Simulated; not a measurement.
# HfO2: response to strain

HfO2 is deformed so: equal xy, yz and zx engineering shear strains of +2 %. What stress and forces result, by LAPW, PAW and all-electron datasets made for the crystal?

Program: an electronic-structure code. Level of theory: DFT LDA, scalar-relativistic. These are calculated values, not measurements.

## Step 1: Starting point

It takes space group Fm-3m (No. 225, cubic). The conventional cell has a = 5.115 Å, b = 5.115 Å, c = 5.115 Å, α = 90.00°, β = 90.00°, γ = 90.00°. Hf (site symmetry m-3m) has 8 O at 2.21 Å as nearest neighbours. O (site symmetry -43m) has 4 Hf at 2.21 Å as nearest neighbours.

Structure file:

```
Hf O
1.0
     0.00000    2.55750    2.55750
     2.55750    0.00000    2.55750
     2.55750    2.55750    0.00000
Hf O
1 2
Direct
  0.00000 0.00000 0.00000
  0.25000 0.25000 0.25000
  0.75000 0.75000 0.75000
```

Atoms are numbered in the order of the input: Hf1, O2, O3.

## Step 2: After the deformation

Space group Fm-3m before, R-3m after.

## Step 3: LAPW, all electrons

Input file input.yaml:

```yaml
crystal:
  lattice:
    - [0.05115, 2.583075, 2.583075]
    - [2.583075, 0.05115, 2.583075]
    - [2.583075, 2.583075, 0.05115]
  atoms:
    - { symbol: Hf, position: [0.0, 0.0, 0.0] }
    - { symbol: O, position: [0.25, 0.25, 0.25] }
    - { symbol: O, position: [0.75, 0.75, 0.75] }
kpoints:
  mp_grid: { grid: [9, 9, 9] }
  band_path:
    path:
      - [0.0, 0.0, 0.0]
      - [0.5, 0.5, 0.5]
      - [0.2451701269, 0.5, 0.7548298731]
      - [-0.2451701269, 0.2451701269, 0.5]
      - [0.0, 0.0, 0.5]
      - [0.0, 0.0, 0.0]
      - [-0.3725850634, 0.0, 0.3725850634]
      - [0.0, 0.3725850634, 0.6274149366]
      - [0.0, 0.5, 0.5]
    npoints: 5
scf:
  occupations: { method: fermi_dirac, width: 0.01 }
hamiltonian:
  xc: lda
  pseudopotentials: { kind: all_electron, lapw: { basis_error: 0.001 } }
output:
  forces: true
  stress: true
  eigenvalues: true
```

Started as:

```bash
dft run input.yaml --threads 1 --pin off --max-ram 6144MiB --backend cpu --events-out ev --progress --plain --runs-dir out
```

Output, shortened:

```text
LAPW: plane waves up to 9.943 Å⁻¹, error target 1.0e-3 eV per atom; small_component_spin mean_spin; O in spheres of 0.945 Å, 8 of its electrons in bands, Dirac shells []; Hf in spheres of 1.255 Å, 42 of its electrons in bands, Dirac shells []
[...]
Pseudopotentials: kind: all_electron
Pseudopotential: Hf, LAPW, valence charge 42, Koelling and Harmon's equation, gaussian nucleus
Pseudopotential: O, LAPW, valence charge 8, Koelling and Harmon's equation, gaussian nucleus
Functional definition: SPW92
[...]
Crystal: 3 atoms, lattice volume = 33.446 Å³
Basis set: ecut = 376.6929528426483 eV, 549 PW (Γ), exchange–correlation at level 2
Bands: 35, of which v1, the nominal top of the filled ones, is band 29 counted from 1 (28 counted from 0)
Symmetry: 12 space group operations
Space group: R-3m (ITA 166), of the structure as read, at distance tolerance 3.2e-5 Å
k-points: 85 of 729
[...]
SCF iter   1: F=—  HF=-414088.067609 eV  |F-HF|=—  |Δ(HF+E_count)|=         —  Δρ=1.39e-1  dr2=7.53e0  ethr=1.30e-2  ⟨swp⟩=2.0  Hψ=18421  notcnv=0
[...]
the basis was enlarged: its passes take 241.5 KiB over the memory plan, 1 of 1 planned eigensolver slots
[...]
SCF iter  10: F=-414083.908725 eV  HF=-414083.908725 eV  |F-HF|=2.91e-9  |Δ(HF+E_count)|=   5.75e-8  Δρ=2.28e-6  dr2=2.32e-9  ethr=2.29e-10  ⟨swp⟩=2.0  Hψ=8925  notcnv=0
[...]
NSCF: frozen V_eff on 41 k-points
SCF converged after 10 iterations
Free energy (F): -414083.908725 eV
[...]
E sigma→0 (E₀):  -414083.908725 eV
Fermi energy:    17.135410 eV
[...]
--- Forces (eV/Å), atoms counted from 1 ---
  atom   1  Hf    -0.00000000     0.00000000     0.00000000
  atom   2  O     -0.08564876    -0.08564876    -0.08564876
  atom   3  O      0.08564876     0.08564876     0.08564876
[...]
--- Stress (GPa, compression-positive) ---
      -16.161650      -1.345129      -1.345129
       -1.345129     -16.161650      -1.345129
       -1.345129      -1.345129     -16.161650
  P = ⅓ Tr σ = -16.1617 GPa (-161.617 kbar)
--- Band table (eV; the first three rows and the last of 85) ---
[...]
```

It took 53 s on 1 thread of Arm Neoverse V2, shared host; peak memory 0.54 GiB.

This run gives: pressure -16.16 GPa; gap 3.51 eV, direct at F; largest force 0.148 eV/Å.

## Step 4: Frozen-core PAW

Input file input.yaml:

```yaml
crystal:
  lattice:
    - [0.05115, 2.583075, 2.583075]
    - [2.583075, 0.05115, 2.583075]
    - [2.583075, 2.583075, 0.05115]
  atoms:
    - { symbol: Hf, position: [0.0, 0.0, 0.0] }
    - { symbol: O, position: [0.25, 0.25, 0.25] }
    - { symbol: O, position: [0.75, 0.75, 0.75] }
kpoints:
  mp_grid: { grid: [9, 9, 9] }
scf:
  occupations: { method: fermi_dirac, width: 0.01 }
hamiltonian:
  xc: lda
  pseudopotentials: { kind: paw }
output:
  forces: true
  stress: true
  eigenvalues: true
  efg: { contact_densities: true }
```

Started as:

```bash
dft run input.yaml --threads 1 --pin off --max-ram 6144MiB --backend cpu --events-out ev --progress --plain --runs-dir out
```

Output, shortened:

```text
Hf: output.efg is read without spin–orbit coupling, which moves field gradients at and beside such atoms by some per cent and up to a factor of two; PAW files take it under magnetization.noncollinear and magnetization.spin_orbit
[...]
Pseudopotentials: kind: paw
Pseudopotential: Hf, paw, valence charge 26, recommended cutoff 420 eV (normal)
Pseudopotential: O, paw, valence charge 6, recommended cutoff 420 eV (normal)
[... 1 set-up line as earlier in the session ...]
[...]
Crystal: 3 atoms, lattice volume = 33.446 Å³
Basis set: ecut = 420 eV, 635 PW (Γ)
Bands: 23, of which v1, the nominal top of the filled ones, is band 19 counted from 1 (18 counted from 0)
[... 2 set-up lines as earlier in the session ...]
k-points: 85 of 729
[...]
  atom   2  O     -0.08501518    -0.08501518    -0.08501518
  atom   3  O      0.08501518     0.08501518     0.08501518
[...]
--- Stress (GPa, compression-positive) ---
      -16.244764      -1.336279      -1.336279
       -1.336279     -16.244764      -1.336279
       -1.336279      -1.336279     -16.244764
  P = ⅓ Tr σ = -16.2448 GPa (-162.448 kbar)
--- PAW observables at the nuclei: V_zz in 10²¹ V/m², potentials from the cell's mean, atoms counted from 1 ---
  atom   1  Hf V_zz =    +7.789500   η = 0.0000   by run symmetry: allowed
            electrostatic potential = -14180.153371 V   contact ρ = 7500154.462090 e/Å³
  atom   2  O  V_zz =    +0.219492   η = 0.0000   by run symmetry: allowed
            electrostatic potential = -630.757858 V   contact ρ = 2124.217827 e/Å³
  atom   3  O  V_zz =    +0.219492   η = 0.0000   by run symmetry: allowed
            electrostatic potential = -630.757858 V   contact ρ = 2124.217827 e/Å³
--- Band table (eV; the first three rows and the last of 85) ---
[... band rows left out ...]
[...]
```

Wall time 5.1 s (1 thread of Arm Neoverse V2, shared host); peak memory 0.4 GiB.

Result: pressure -16.24 GPa; gap on the k mesh 3.62 eV (an odd mesh misses the zone boundary); largest force 0.147 eV/Å; Vzz Hf1 7.79 (η = 0.00), O2 0.22 (η = 0.00) (10²¹ V/m²).

## Step 5: All-electron PAW on datasets made for the crystal

Changes to input.yaml since step 4:

```diff
@@ -15,3 +15,3 @@
   xc: lda
-  pseudopotentials: { kind: paw }
+  pseudopotentials: { kind: all_electron, datasets: crystal }
 output:
```

Started as:

```bash
dft run input.yaml --threads 1 --pin off --max-ram 6144MiB --backend cpu --events-out ev --progress --plain --runs-dir out
```

Output, shortened:

```text
[...]
Hf: output.efg is read without spin–orbit coupling, which moves field gradients at and beside such atoms by some per cent and up to a factor of two; PAW files take it under magnetization.noncollinear and magnetization.spin_orbit
[...]
[... 1 set-up line as earlier in the session ...]
Pseudopotential: Hf, paw, valence charge 26, recommended cutoff 440 eV (normal), Koelling and Harmon's equation, gaussian nucleus
Pseudopotential: O, paw, valence charge 6, recommended cutoff 440 eV (normal), Koelling and Harmon's equation, gaussian nucleus
[... 1 set-up line as earlier in the session ...]
[...]
Crystal: 3 atoms, lattice volume = 33.446 Å³
Basis set: ecut = 440 eV, 713 PW (Γ)
Bands: 23, of which v1, the nominal top of the filled ones, is band 19 counted from 1 (18 counted from 0)
[... 2 set-up lines as earlier in the session ...]
[...]
      -16.161710      -1.345243      -1.345243
       -1.345243     -16.161710      -1.345243
       -1.345243      -1.345243     -16.161710
  P = ⅓ Tr σ = -16.1617 GPa (-161.617 kbar)
--- PAW observables at the nuclei: V_zz in 10²¹ V/m², potentials from the cell's mean, atoms counted from 1 ---
  atom   1  Hf V_zz =    +7.731406   η = 0.0000   by run symmetry: allowed
            electrostatic potential = -14174.150424 V   contact ρ = 7496501.599983 e/Å³
  atom   2  O  V_zz =    +0.226919   η = 0.0000   by run symmetry: allowed
            electrostatic potential = -628.725400 V   contact ρ = 2124.737462 e/Å³
  atom   3  O  V_zz =    +0.226919   η = 0.0000   by run symmetry: allowed
            electrostatic potential = -628.725400 V   contact ρ = 2124.737462 e/Å³
--- Band table (eV; the first three rows and the last of 85) ---
  k-point 0: bands = ["-45.7021", "-14.2562", "-14.2393", "-14.2393", "-2.9936", "-0.1429", "4.3128", "4.3128", "4.3136", "4.3710", "4.3710", "4.3814", "4.5869", "10.0442", "10.1032", "10.1032", "14.7508", "14.7508", "14.7937", "19.0067"]
[...]
```

Wall time 26 s (1 thread of Arm Neoverse V2, shared host); peak memory 0.68 GiB.

Read from it: pressure -16.16 GPa; gap on the k mesh 3.62 eV (an odd mesh misses the zone boundary); largest force 0.148 eV/Å; Vzz Hf1 7.73 (η = 0.00), O2 0.23 (η = 0.00) (10²¹ V/m²).

## Step 6: Side by side

Stress (GPa, compression positive):

| method | xx | yy | zz | yz | xz | xy |
| --- | --- | --- | --- | --- | --- | --- |
| LAPW | -16.16 | -16.16 | -16.16 | -1.35 | -1.35 | -1.35 |
| PAW | -16.24 | -16.24 | -16.24 | -1.34 | -1.34 | -1.34 |
| crystal datasets | -16.16 | -16.16 | -16.16 | -1.35 | -1.35 | -1.35 |

Forces (eV/Å):

| atom | LAPW x | LAPW y | LAPW z | PAW x | PAW y | PAW z | crystal datasets x | crystal datasets y | crystal datasets z |
| --- | --- | --- | --- | --- | --- | --- | --- | --- | --- |
| Hf1 | 0.000 | 0.000 | 0.000 | 0.000 | 0.000 | 0.000 | 0.000 | 0.000 | 0.000 |
| O2 | -0.086 | -0.086 | -0.086 | -0.085 | -0.085 | -0.085 | -0.086 | -0.086 | -0.086 |
| O3 | 0.086 | 0.086 | 0.086 | 0.085 | 0.085 | 0.085 | 0.086 | 0.086 | 0.086 |

```
          method  pressure (GPa)  gap on the k mesh (eV)  largest force (eV/Å)  Vzz Hf1 (10²¹ V/m²)  Vzz O2 (10²¹ V/m²)  SCF cycles, all passes
            LAPW          -16.16                    3.62                 0.148                    –                   –                      10
             PAW          -16.24                    3.62                 0.147                 7.79                0.22                       7
crystal datasets          -16.16                    3.62                 0.148                 7.73                0.23                      10
```

## Step 7: Outcome

| quantity | value |
| --- | --- |
| pressure | LAPW -16.16, PAW -16.24, crystal datasets -16.16 GPa |
| largest shear or deviatoric stress (LAPW) | 1.35 GPa |

**Reading.** The largest part of the stress beyond the pressure is 1.35 GPa in size; the atoms are carried along and not relaxed. No run of the undeformed cell stands beside it, so the pressure holds what the given cell had before the change. PAW: stress within 0.08 GPa of LAPW, forces within 1 meV/Å. Crystal datasets: stress within 0.01 GPa of LAPW, forces within 1 meV/Å. Spin-orbit coupling is left out, though the cell holds Hf; in elements this heavy it can shift bands and gaps by tenths of an eV.

The gaps are Kohn-Sham values of a semilocal functional, not quasiparticle or optical gaps. Such gaps usually fall short of the measured ones.
